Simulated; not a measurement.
# InTe3: a trial structure relaxed, part 2 of 3

Aim: relax InTe3 from this start, AlF3 type (R-3c, No. 167), and see where it ends.

DFT PBE, scalar-relativistic, plane waves, PAW. The steps go on from the part before.

## Step 3: A loose first relaxation

The input, input.yaml:

```yaml
crystal:
  lattice:
    - [3.5855555565, 2.0701214656, 6.0340734699]
    - [-3.5855555565, 2.0701214656, 6.0340734699]
    - [0.0, -4.1402429314, 6.0340734699]
  atoms:
    - { symbol: In, position: [0.5, 0.5, 0.5] }
    - { symbol: In, position: [0.0, 0.0, 0.0] }
    - { symbol: Te, position: [0.1775, 0.3225, 0.75] }
    - { symbol: Te, position: [0.75, 0.1775, 0.3225] }
    - { symbol: Te, position: [0.3225, 0.75, 0.1775] }
    - { symbol: Te, position: [0.8225, 0.6775, 0.25] }
    - { symbol: Te, position: [0.25, 0.8225, 0.6775] }
    - { symbol: Te, position: [0.6775, 0.25, 0.8225] }
basis:
  ecutwfc: 420
kpoints:
  mp_grid: { grid: [3, 3, 3] }
hamiltonian:
  xc: pbe
scf:
  occupations: { method: gaussian, width: 0.1 }
  lower_state_search: "off"
output:
  forces: true
  stress: true
  eigenvalues: true
relax:
  adjacent_minimum: "off"
  f_tol: 0.04
  max_steps: 70
  cell: { stress_tol: 0.4 }
```

Output:

```text
Warning: RAYON_NUM_THREADS=1 ignored (pool sized by the plan → 1); use --threads N
Engine: dft, aarch64-unknown-linux-gnu
Pseudopotentials: kind: paw
Pseudopotential: In, paw, valence charge 13, recommended cutoff 420 eV (normal), In.paw
Pseudopotential: Te, paw, valence charge 16, recommended cutoff 420 eV (normal), Te.paw
Functional definition: PBE
  parameter kappa = 0.804
  parameter beta = 0.06672455060314922
  exchange = pbe_x(kappa = kappa, mu = beta*pi^2/3)
  correlation = pbe_c(beta = beta)
Crystal: 8 atoms, lattice volume = 268.729 Å³
Basis set: ecut = 420 eV, 5229 PW (Γ), exchange–correlation on 100×100×100 points (8 copies of the dense FFT grid, shifted against one another)
Bands: 74, of which v1, the nominal top of the filled ones, is band 61 counted from 1 (60 counted from 0)
Symmetry: 12 space group operations
Space group: R-3c (ITA 167), of the structure as read, at distance tolerance 6.5e-5 Å
k-points: 6 of 27
Non-local potential: In, projectors of the file, l = 0: 2, l = 1: 2, l = 2: 2, l = 3: 2
Non-local potential: Te, projectors of the file, l = 0: 2, l = 1: 2, l = 2: 2, l = 3: 2
PAW form: soft (Blöchl's): semilocal exchange-correlation on the pseudo side does not see the compensation charge
PAW one-centre angular grid: In, 590 points (default); XC on 64 Gauss nodes
PAW one-centre angular grid: Te, 590 points (default); XC on 64 Gauss nodes
Initial density: superposition of atomic densities (neutral atoms: chi_scale 0, normalization atom), corrected by the library's trained network
Initial wavefunctions: pseudopotential atomic-orbital guess
Functional: x = pbe(κ = 0.804, μ = 0.2195149727645171), c = pbe(β = 0.06672455060314922)
SCF iter   1: F=—  HF=-53067.971311 eV  |F-HF|=—  |Δ(HF+E_count)|=         —  Δρ=2.22e-3  dr2=1.41e-2  ethr=1.77e-3  ⟨swp⟩=7.7  Hψ=1907  notcnv=0  defer=10
preconditioner: auto → LDOS  [metal: Δε(μ)=0.110 eV  Ē_g=12.334 eV  σ=0.100 eV  W_gap=0.48  n_scr=58 (ndim 8)  ℏωp=17.8 eV  f_vac=0.123  D(μ)=9.79/eV (n_scr^D=64)  β→1.0]
SCF iter   2: F=—  HF=-53067.969884 eV  |F-HF|=—  |Δ(HF+E_count)|=   1.43e-3  Δρ=1.10e-3  dr2=2.79e-3  ethr=1.16e-5  ⟨swp⟩=2.0  Hψ=879  notcnv=0  defer=17
SCF iter   3: F=—  HF=-53067.969098 eV  |F-HF|=—  |Δ(HF+E_count)|=   7.86e-4  Δρ=2.68e-4  dr2=1.99e-4  ethr=2.29e-6  ⟨swp⟩=2.0  Hψ=766  notcnv=0  defer=17
SCF iter   4: F=—  HF=-53067.969103 eV  |F-HF|=—  |Δ(HF+E_count)|=   4.44e-6  Δρ=9.42e-5  dr2=2.83e-5  ethr=1.63e-7  ⟨swp⟩=2.0  Hψ=769  notcnv=0  defer=17
SCF iter   5: F=—  HF=-53067.969067 eV  |F-HF|=—  |Δ(HF+E_count)|=   3.63e-5  Δρ=3.06e-5  dr2=2.71e-6  ethr=2.32e-8  ⟨swp⟩=2.0  Hψ=773  notcnv=0  defer=17
SCF iter   6: F=—  HF=-53067.969068 eV  |F-HF|=—  |Δ(HF+E_count)|=   1.14e-6  Δρ=7.87e-6  dr2=2.14e-7  ethr=2.22e-9  ⟨swp⟩=2.0  Hψ=665  notcnv=0  defer=17
SCF iter   7: F=-53067.969068 eV  HF=-53067.969068 eV  |F-HF|=5.76e-9  |Δ(HF+E_count)|=   5.89e-8  Δρ=2.56e-6  dr2=1.40e-8  ethr=8.20e-11  ⟨swp⟩=12.7  Hψ=2135  notcnv=0
SCF 1 converged in 7 iterations: F = -53067.969068 eV  dr2 = 1.40e-8
relax step   1: F+E_penalty+E_count = -53067.96906783 eV  Δ(F+E_penalty+E_count) = +0.000e0 eV  max|allowed force component| = 1.100e0 eV/Å  Δτ_max = 0.0000 Å  P = +15.621 GPa  Ω = 268.729 Å³  (7 SCF iters, dr2 threshold 1.00e-7 eV, accepted)
Crystal: 8 atoms, lattice volume = 309.147 Å³
Basis set: ecut = 420 eV, 6069 PW (Γ), exchange–correlation on 100×100×100 points (8 copies of the dense FFT grid, shifted against one another)
Initial density: handed on by an earlier stage of this run
Initial wavefunctions: those handed on with the density
iter 1 solved again at ethr=2.05e-5 eV; its pass at ethr=3.10e-3 eV (dr2=2.51e-2 eV) is discarded
SCF iter   1: F=—  HF=-53070.837028 eV  |F-HF|=—  |Δ(HF+E_count)|=         —  Δρ=2.37e-3  dr2=2.48e-2  ethr=2.05e-5  ⟨swp⟩=2.7  Hψ=2674  notcnv=0
preconditioner: auto → LDOS  [metal: Δε(μ)=0.008 eV  Ē_g=11.685 eV  σ=0.100 eV  W_gap=0.05  n_scr=58 (ndim 8)  ℏωp=16.6 eV  f_vac=0.153  D(μ)=13.60/eV (n_scr^D=118)  β→1.0]
SCF iter   2: F=—  HF=-53070.835081 eV  |F-HF|=—  |Δ(HF+E_count)|=   1.95e-3  Δρ=8.97e-4  dr2=3.09e-3  ethr=2.03e-5  ⟨swp⟩=2.2  Hψ=624  notcnv=0
SCF iter   3: F=—  HF=-53070.835371 eV  |F-HF|=—  |Δ(HF+E_count)|=   2.90e-4  Δρ=5.78e-4  dr2=1.21e-3  ethr=2.53e-6  ⟨swp⟩=2.0  Hψ=810  notcnv=0
SCF iter   4: F=—  HF=-53070.835018 eV  |F-HF|=—  |Δ(HF+E_count)|=   3.53e-4  Δρ=1.78e-4  dr2=1.27e-4  ethr=9.93e-7  ⟨swp⟩=2.0  Hψ=808  notcnv=0
SCF iter   5: F=—  HF=-53070.834942 eV  |F-HF|=—  |Δ(HF+E_count)|=   7.56e-5  Δρ=3.76e-5  dr2=4.86e-6  ethr=1.04e-7  ⟨swp⟩=2.0  Hψ=810  notcnv=0
SCF iter   6: F=-53070.834944 eV  HF=-53070.834944 eV  |F-HF|=2.45e-7  |Δ(HF+E_count)|=   1.99e-6  Δρ=1.20e-5  dr2=6.49e-7  ethr=6.56e-10  ⟨swp⟩=9.0  Hψ=2028  notcnv=0
SCF 2 converged in 6 iterations: F = -53070.834944 eV  dr2 = 6.49e-7
relax step   2: F+E_penalty+E_count = -53070.83494404 eV  Δ(F+E_penalty+E_count) = -2.866e0 eV  max|allowed force component| = 5.594e-1 eV/Å  Δτ_max = 0.0876 Å  P = +4.996 GPa  Ω = 309.147 Å³  energy of the carried Pulay correction = -8.391e-3 eV  (6 SCF iters, dr2 threshold 8.00e-7 eV, accepted)
Crystal: 8 atoms, lattice volume = 322.650 Å³
Basis set: ecut = 420 eV, 6285 PW (Γ), exchange–correlation on 100×100×100 points (8 copies of the dense FFT grid, shifted against one another)
iter 1 solved again at ethr=3.56e-5 eV; its pass at ethr=3.10e-3 eV (dr2=4.35e-2 eV) is discarded
SCF iter   1: F=—  HF=-53071.732974 eV  |F-HF|=—  |Δ(HF+E_count)|=         —  Δρ=4.14e-3  dr2=4.47e-2  ethr=3.56e-5  ⟨swp⟩=2.7  Hψ=2254  notcnv=0
preconditioner: auto → LDOS  [metal: Δε(μ)=0.105 eV  Ē_g=11.367 eV  σ=0.100 eV  W_gap=0.49  n_scr=64 (ndim 8)  ℏωp=16.3 eV  f_vac=0.132  D(μ)=10.10/eV (n_scr^D=64)  β→1.0]
SCF iter   2: F=—  HF=-53071.735723 eV  |F-HF|=—  |Δ(HF+E_count)|=   2.75e-3  Δρ=2.81e-3  dr2=2.76e-2  ethr=3.56e-5  ⟨swp⟩=2.0  Hψ=870  notcnv=0
SCF iter   3: F=—  HF=-53071.725796 eV  |F-HF|=—  |Δ(HF+E_count)|=   9.93e-3  Δρ=4.81e-4  dr2=6.74e-4  ethr=2.26e-5  ⟨swp⟩=2.0  Hψ=811  notcnv=0
SCF iter   4: F=—  HF=-53071.725832 eV  |F-HF|=—  |Δ(HF+E_count)|=   3.52e-5  Δρ=1.04e-4  dr2=3.72e-5  ethr=5.53e-7  ⟨swp⟩=2.0  Hψ=812  notcnv=0
SCF iter   5: F=—  HF=-53071.725851 eV  |F-HF|=—  |Δ(HF+E_count)|=   1.95e-5  Δρ=2.39e-5  dr2=1.85e-6  ethr=3.05e-8  ⟨swp⟩=3.0  Hψ=861  notcnv=0
SCF iter   6: F=-53071.725852 eV  HF=-53071.725852 eV  |F-HF|=1.88e-7  |Δ(HF+E_count)|=   1.17e-6  Δρ=8.73e-6  dr2=2.98e-7  ethr=6.56e-10  ⟨swp⟩=8.2  Hψ=1975  notcnv=0
SCF 3 converged in 6 iterations: F = -53071.725852 eV  dr2 = 2.98e-7
relax step   3: F+E_penalty+E_count = -53071.72585222 eV  Δ(F+E_penalty+E_count) = -8.909e-1 eV  max|allowed force component| = 4.139e-1 eV/Å  Δτ_max = 0.1947 Å  P = +1.102 GPa  Ω = 322.650 Å³  energy of the carried Pulay correction = -1.094e-2 eV  (6 SCF iters, dr2 threshold 8.00e-7 eV, accepted)
[... from here on, the SCF cycles and remarks between the steps are left out ...]
relax step   4: F+E_penalty+E_count = -53072.34020684 eV  Δ(F+E_penalty+E_count) = -6.144e-1 eV  max|allowed force component| = 4.046e-1 eV/Å  Δτ_max = 0.1967 Å  P = -1.166 GPa  Ω = 323.523 Å³  energy of the carried Pulay correction = -1.110e-2 eV  (6 SCF iters, dr2 threshold 8.00e-7 eV, accepted)
relax step   5: F+E_penalty+E_count = -53073.12097743 eV  Δ(F+E_penalty+E_count) = -7.808e-1 eV  max|allowed force component| = 3.546e-1 eV/Å  Δτ_max = 0.1970 Å  P = -2.847 GPa  Ω = 316.198 Å³  energy of the carried Pulay correction = -9.736e-3 eV  (6 SCF iters, dr2 threshold 8.00e-7 eV, accepted)
relax step   6: F+E_penalty+E_count = -53073.80816183 eV  Δ(F+E_penalty+E_count) = -6.872e-1 eV  max|allowed force component| = 9.945e-3 eV/Å  Δτ_max = 0.1965 Å  P = -4.055 GPa  Ω = 303.728 Å³  energy of the carried Pulay correction = -7.334e-3 eV  (6 SCF iters, dr2 threshold 8.00e-7 eV, accepted)
relax step   7: F+E_penalty+E_count = -53074.42017499 eV  Δ(F+E_penalty+E_count) = -6.120e-1 eV  max|allowed force component| = 5.465e-2 eV/Å  Δτ_max = 0.0718 Å  P = -3.093 GPa  Ω = 281.663 Å³  energy of the carried Pulay correction = -2.819e-3 eV  (5 SCF iters, dr2 threshold 8.00e-7 eV, accepted)
relax step   8: F+E_penalty+E_count = -53074.78429499 eV  Δ(F+E_penalty+E_count) = -3.641e-1 eV  max|allowed force component| = 1.289e-2 eV/Å  Δτ_max = 0.0227 Å  P = -0.842 GPa  Ω = 259.950 Å³  energy of the carried Pulay correction = +1.991e-3 eV  (6 SCF iters, dr2 threshold 8.00e-7 eV, accepted)
relax step   9: F+E_penalty+E_count = -53074.78787298 eV  Δ(F+E_penalty+E_count) = -3.578e-3 eV  max|allowed force component| = 9.865e-2 eV/Å  Δτ_max = 0.0495 Å  P = -0.244 GPa  Ω = 256.758 Å³  energy of the carried Pulay correction = +2.732e-3 eV  (6 SCF iters, dr2 threshold 8.00e-7 eV, accepted)
relax step  10: F+E_penalty+E_count = -53074.83501098 eV  Δ(F+E_penalty+E_count) = -4.714e-2 eV  max|allowed force component| = 2.278e-2 eV/Å  Δτ_max = 0.0695 Å  P = +0.005 GPa  Ω = 252.232 Å³  energy of the carried Pulay correction = +3.798e-3 eV  (5 SCF iters, dr2 threshold 8.00e-7 eV, accepted)
Basis set: ecut = 420 eV, 4925 PW (Γ), exchange–correlation on 90×90×90 points (8 copies of the dense FFT grid, shifted against one another)
Initial wavefunctions: pseudopotential atomic-orbital guess (no wavefunctions were taken with the density)
iter 1 solved again at ethr=2.64e-7 eV; its pass at ethr=3.10e-3 eV (dr2=3.22e-4 eV) is discarded
SCF iter   1: F=—  HF=-53074.832515 eV  |F-HF|=—  |Δ(HF+E_count)|=         —  Δρ=2.91e-4  dr2=8.06e-6  ethr=2.64e-7  ⟨swp⟩=4.0  Hψ=2939  notcnv=0
preconditioner: auto → Kerker (q_TF=auto, 2.417 Å⁻¹)  [metal: Δε(μ)=0.083 eV  Ē_g=11.332 eV  σ=0.100 eV  W_gap=0.44  n_scr=56 (ndim 8)  ℏωp=18.4 eV  f_vac=0.002  D(μ)=5.25/eV (n_scr^D=26)]
SCF iter   2: F=—  HF=-53074.834204 eV  |F-HF|=—  |Δ(HF+E_count)|=   1.69e-3  Δρ=1.49e-4  dr2=2.23e-6  ethr=6.60e-9  ⟨swp⟩=2.0  Hψ=543  notcnv=0
SCF iter   3: F=—  HF=-53074.834796 eV  |F-HF|=—  |Δ(HF+E_count)|=   5.93e-4  Δρ=3.33e-6  dr2=3.01e-8  ethr=1.83e-9  ⟨swp⟩=2.0  Hψ=606  notcnv=0
SCF iter   4: F=—  HF=-53074.834796 eV  |F-HF|=—  |Δ(HF+E_count)|=   2.54e-8  Δρ=1.31e-6  dr2=6.76e-9  ethr=4.20e-12  ⟨swp⟩=9.0  Hψ=2025  notcnv=0
SCF iter   5: F=-53074.834796 eV  HF=-53074.834796 eV  |F-HF|=1.09e-10  |Δ(HF+E_count)|=   1.03e-8  Δρ=2.86e-7  dr2=3.82e-10  ethr=4.20e-12  ⟨swp⟩=4.0  Hψ=1326  notcnv=0
SCF 11 converged in 5 iterations: F = -53074.834796 eV  dr2 = 3.82e-10
relax step  11: F+E_penalty+E_count = -53074.83479623 eV  Δ(F+E_penalty+E_count) = +2.148e-4 eV  max|allowed force component| = 2.290e-2 eV/Å  Δτ_max = 0.0000 Å  P = -0.014 GPa  Ω = 252.232 Å³  stress off target by 2.44e-2 GPa  SCF on the basis re-selected at this cell (its energy is not comparable with the rows above)  (5 SCF iters)
basis re-selected at this cell: Δ(F+E_penalty+E_count) = +2.148e-4 eV, ΔP = -0.019 GPa vs the last step (what re-selecting the basis moved, of the pressure what is left beyond the Pulay correction that the steps carried, after the strain that the cell walked since its last selection, with what the two solves' SCF thresholds leave and, on support functions, any second-order correction that the steps lacked; it is no measure of the basis error at this ecutwfc). The dense FFT grid was sized anew with the basis: this SCF ran on 45×45×45 points, the steps before it on 50×50×50, so part of this shift can come from that change (see relax.cell in the input reference). This SCF's stress stands 2.44e-2 GPa from its target on what of the cell is left free (relax.cell.stress_tol is 4.00e-1 GPa) and its largest allowed force component is 2.29e-2 eV/Å (relax.f_tol is 4.00e-2 eV/Å): within both
SCF converged after 5 iterations
Free energy (F): -53074.834796 eV
Harris-Foulkes:  -53074.834796 eV  (|F-HF|=1.09e-10)
Internal energy: -53074.808573 eV  (E = F + TS)
E sigma→0 (E₀):  -53074.821684 eV
Entropy (-TS):   -0.026223 eV (-3.278 meV/atom)
Fermi energy:    8.927517 eV
--- Per-component energies (eV) ---
  E_band       = -1619.525557
  E_kinetic    = 1563.049515
  E_local      = -9588.985632  (includes V_loc(G=0)·N_el)
  E_nonlocal   = -1127.862079
  E_hartree    = 5618.814364
  E_xc         = -1172.903336
  E_vxc        = -818.715978  (∫ρ·V_xc dr)
  E_paw        = -36282.619413  (= ΣΔE_a)
  E_vpaw       = -2884.637959  (= ΣTr[D̂ρ^β])
  E_aug_tail   = -0.001013  (compensation charges beyond the density's cutoff)
  E_ewald      = -12084.300978
  E_smearing   = -0.026223  (= −TS)
  E_closure    = 0.000000  (closes the sum)
  Σ components = -53074.834796   (vs F -53074.834796, Δ=0.00e0)
--- Forces (eV/Å), atoms counted from 1 ---
  atom   1  In    -0.00000000     0.00000000     0.00000000
  atom   2  In     0.00000000    -0.00000000     0.00000000
  atom   3  Te     0.02289842     0.00000000     0.00000000
  atom   4  Te    -0.01144921     0.01983062     0.00000000
  atom   5  Te    -0.01144921    -0.01983062    -0.00000000
  atom   6  Te    -0.02289842    -0.00000000    -0.00000000
  atom   7  Te     0.01144921    -0.01983062    -0.00000000
  atom   8  Te     0.01144921     0.01983062     0.00000000
  max |Σ_I F_I| component: 3.47e-18 eV/Å
--- Stress (GPa, compression-positive) ---
       -0.024444       0.000000       0.000000
        0.000000      -0.024444      -0.000000
        0.000000      -0.000000       0.007701
  P = ⅓ Tr σ = -0.0137 GPa (-0.137 kbar)
--- Band table (eV; the first three rows and the last of 6) ---
  k-point 0: bands = ["-27.9576", "-27.9576", "-27.9567", "-27.9488", "-27.9460", "-27.9460", "-27.9384", "-27.9381", "-27.9381", "-27.9312", "-27.9312", "-27.9302", "-27.9130", "-27.9095", "-27.9095", "-27.9082", "-27.9082", "-27.9057", "-27.8756", "-27.8756", "-27.8755", "-27.8755", "-27.8732", "-27.8729", "-27.8709", "-27.8697", "-27.8697", "-27.8686", "-27.8656", "-27.8656", "-5.6739", "-5.6739", "-5.5927", "-5.5927", "-5.5534", "-5.5469", "-5.5287", "-5.5287", "-5.5165", "-5.5165", "-3.6066", "-1.7102", "-1.7102", "-1.5156", "-1.5156", "-0.7814", "2.7583", "4.4131", "4.4131", "4.5093", "4.9132", "5.0322", "5.0331", "5.0331", "6.5928", "7.6521", "7.6521", "8.2784", "8.2784", "9.4838", "9.4838", "9.6978", "10.2959", "10.2959", "10.8073", "10.9730", "11.3940", "13.7199", "13.7199", "14.0164", "14.5041", "14.5041", "15.5383", "15.9291"]
  k-point 1: bands = ["-27.9575", "-27.9572", "-27.9519", "-27.9481", "-27.9463", "-27.9452", "-27.9396", "-27.9383", "-27.9383", "-27.9367", "-27.9311", "-27.9307", "-27.9121", "-27.9105", "-27.9089", "-27.9081", "-27.9075", "-27.9062", "-27.8758", "-27.8758", "-27.8755", "-27.8755", "-27.8732", "-27.8730", "-27.8704", "-27.8694", "-27.8691", "-27.8690", "-27.8658", "-27.8657", "-5.6533", "-5.6513", "-5.6115", "-5.6105", "-5.5504", "-5.5475", "-5.5257", "-5.5257", "-5.5197", "-5.5197", "-3.2767", "-2.4069", "-1.7624", "-1.5818", "-1.2278", "-0.9081", "2.9696", "3.5581", "4.5231", "4.8025", "5.3189", "5.7604", "6.0600", "6.2257", "6.2421", "6.9337", "7.5070", "8.0345", "8.1977", "8.2473", "9.0302", "9.3510", "9.7686", "10.0663", "10.9635", "11.1417", "12.1374", "12.7482", "13.4415", "13.5692", "13.9423", "14.0397", "14.8533", "15.2213"]
  k-point 2: bands = ["-27.9573", "-27.9524", "-27.9514", "-27.9478", "-27.9462", "-27.9449", "-27.9397", "-27.9395", "-27.9383", "-27.9371", "-27.9363", "-27.9309", "-27.9113", "-27.9102", "-27.9088", "-27.9084", "-27.9077", "-27.9062", "-27.8760", "-27.8758", "-27.8756", "-27.8753", "-27.8732", "-27.8731", "-27.8705", "-27.8693", "-27.8688", "-27.8681", "-27.8665", "-27.8658", "-5.6680", "-5.6359", "-5.6268", "-5.5937", "-5.5493", "-5.5468", "-5.5277", "-5.5233", "-5.5217", "-5.5170", "-3.1142", "-2.2077", "-1.9315", "-1.6978", "-1.3653", "-1.1849", "2.9805", "3.9148", "4.5636", "5.4876", "5.5075", "5.6286", "5.9741", "6.3793", "6.4947", "6.6576", "7.5019", "7.6651", "8.3081", "8.6094", "8.6910", "9.3934", "9.6522", "10.1127", "10.2050", "10.9897", "12.2237", "12.7432", "13.2145", "13.3031", "13.3717", "13.8829", "14.4900", "15.1547"]
  k-point 5: bands = ["-27.9525", "-27.9520", "-27.9514", "-27.9467", "-27.9457", "-27.9455", "-27.9399", "-27.9397", "-27.9394", "-27.9373", "-27.9366", "-27.9362", "-27.9108", "-27.9098", "-27.9090", "-27.9078", "-27.9076", "-27.9072", "-27.8761", "-27.8757", "-27.8755", "-27.8753", "-27.8735", "-27.8734", "-27.8696", "-27.8695", "-27.8684", "-27.8676", "-27.8669", "-27.8663", "-5.6467", "-5.6458", "-5.6143", "-5.6134", "-5.5486", "-5.5478", "-5.5248", "-5.5244", "-5.5206", "-5.5202", "-2.5518", "-2.4871", "-2.1099", "-2.0378", "-1.4005", "-1.1377", "3.1987", "3.4044", "5.0825", "5.4529", "5.5090", "5.8097", "6.1762", "6.6804", "6.9815", "7.4854", "7.6978", "7.7334", "8.0697", "8.3739", "8.5020", "8.8926", "9.1632", "9.4327", "10.0285", "10.4216", "12.4614", "12.5409", "13.1747", "13.2541", "13.5285", "13.6979", "14.4464", "14.6637"]
--- Relaxed structure (10 steps of the walk, 10 accepted, 1 SCFs on fresh bases) ---
  F+E_penalty+E_count = -53074.83479623 eV   max|allowed force component| = 2.290e-2 eV/Å   (the final SCF, on the basis selected at the relaxed cell)
  cell:  # Å, volume = 252.2321 Å³
    - [3.8042401680265745, 2.1963790850443368, 5.031227015739879]
    - [-3.8042401680265745, 2.1963790850443368, 5.031227015739879]
    - [3.870784493828711e-33, -4.392758170172054, 5.03122701570348]
  atoms:
    - { symbol: In, position: [0.4999999999999999, 0.4999999999999999, 0.4999999999999999] }
    - { symbol: In, position: [-5.8604967848808895e-19, 8.653768427347845e-19, -2.7932716424514573e-19] }
    - { symbol: Te, position: [0.0398521813759628, 0.4601478186240371, 0.7499999999999998] }
    - { symbol: Te, position: [0.75, 0.03985218137596286, 0.4601478186240371] }
    - { symbol: Te, position: [0.4601478186240372, 0.75, 0.0398521813759628] }
    - { symbol: Te, position: [0.9601478186240371, 0.5398521813759629, 0.25] }
    - { symbol: Te, position: [0.24999999999999994, 0.9601478186240371, 0.5398521813759627] }
    - { symbol: Te, position: [0.5398521813759629, 0.25000000000000006, 0.9601478186240371] }
```

Run time: 2 min. Hardware: 1 thread of an Arm CPU, shared host; peak memory 0.54 GiB.

Step by step:

```
step  E - E(step 1) (eV/cell)  largest force component (eV/Å)  pressure (GPa)  volume (Å³)
   1                   0.0000                          1.1002           15.62       268.73
   2                  -2.8659                          0.5594            5.00       309.15
   3                  -3.7568                          0.4139            1.10       322.65
   4                  -4.3711                          0.4046           -1.17       323.52
   5                  -5.1519                          0.3546           -2.85       316.20
   6                  -5.8391                          0.0099           -4.06       303.73
   7                  -6.4511                          0.0546           -3.09       281.66
   8                  -6.8152                          0.0129           -0.84       259.95
   9                  -6.8188                          0.0987           -0.24       256.76
  10                  -6.8659                          0.0228            0.01       252.23
  11                  -6.8657                          0.0229           -0.01       252.23
```

Step 1 is the start. Step 11 repeats the geometry before it on a plane-wave basis chosen anew for that cell, so its energy need not be comparable with the rows above.

Lengths and angles in the start's conventional setting:

|  | before | after | change |
| --- | --- | --- | --- |
| a (Å) | 7.171 | 7.608 | +6.1 % |
| b (Å) | 7.171 | 7.608 | +6.1 % |
| c (Å) | 18.102 | 15.094 | -16.6 % |
| volume (Å³/atom) | 33.59 | 31.53 | -6.1 % |
| shortest distance (Å) | 2.614 | 2.994 | +14.5 % |
| space group (0.01 Å) | R-3c | R-3c | same |

The run keeps the 12 symmetry operations of the start, so it could not have lowered the symmetry.

[end of part 2 of 3]
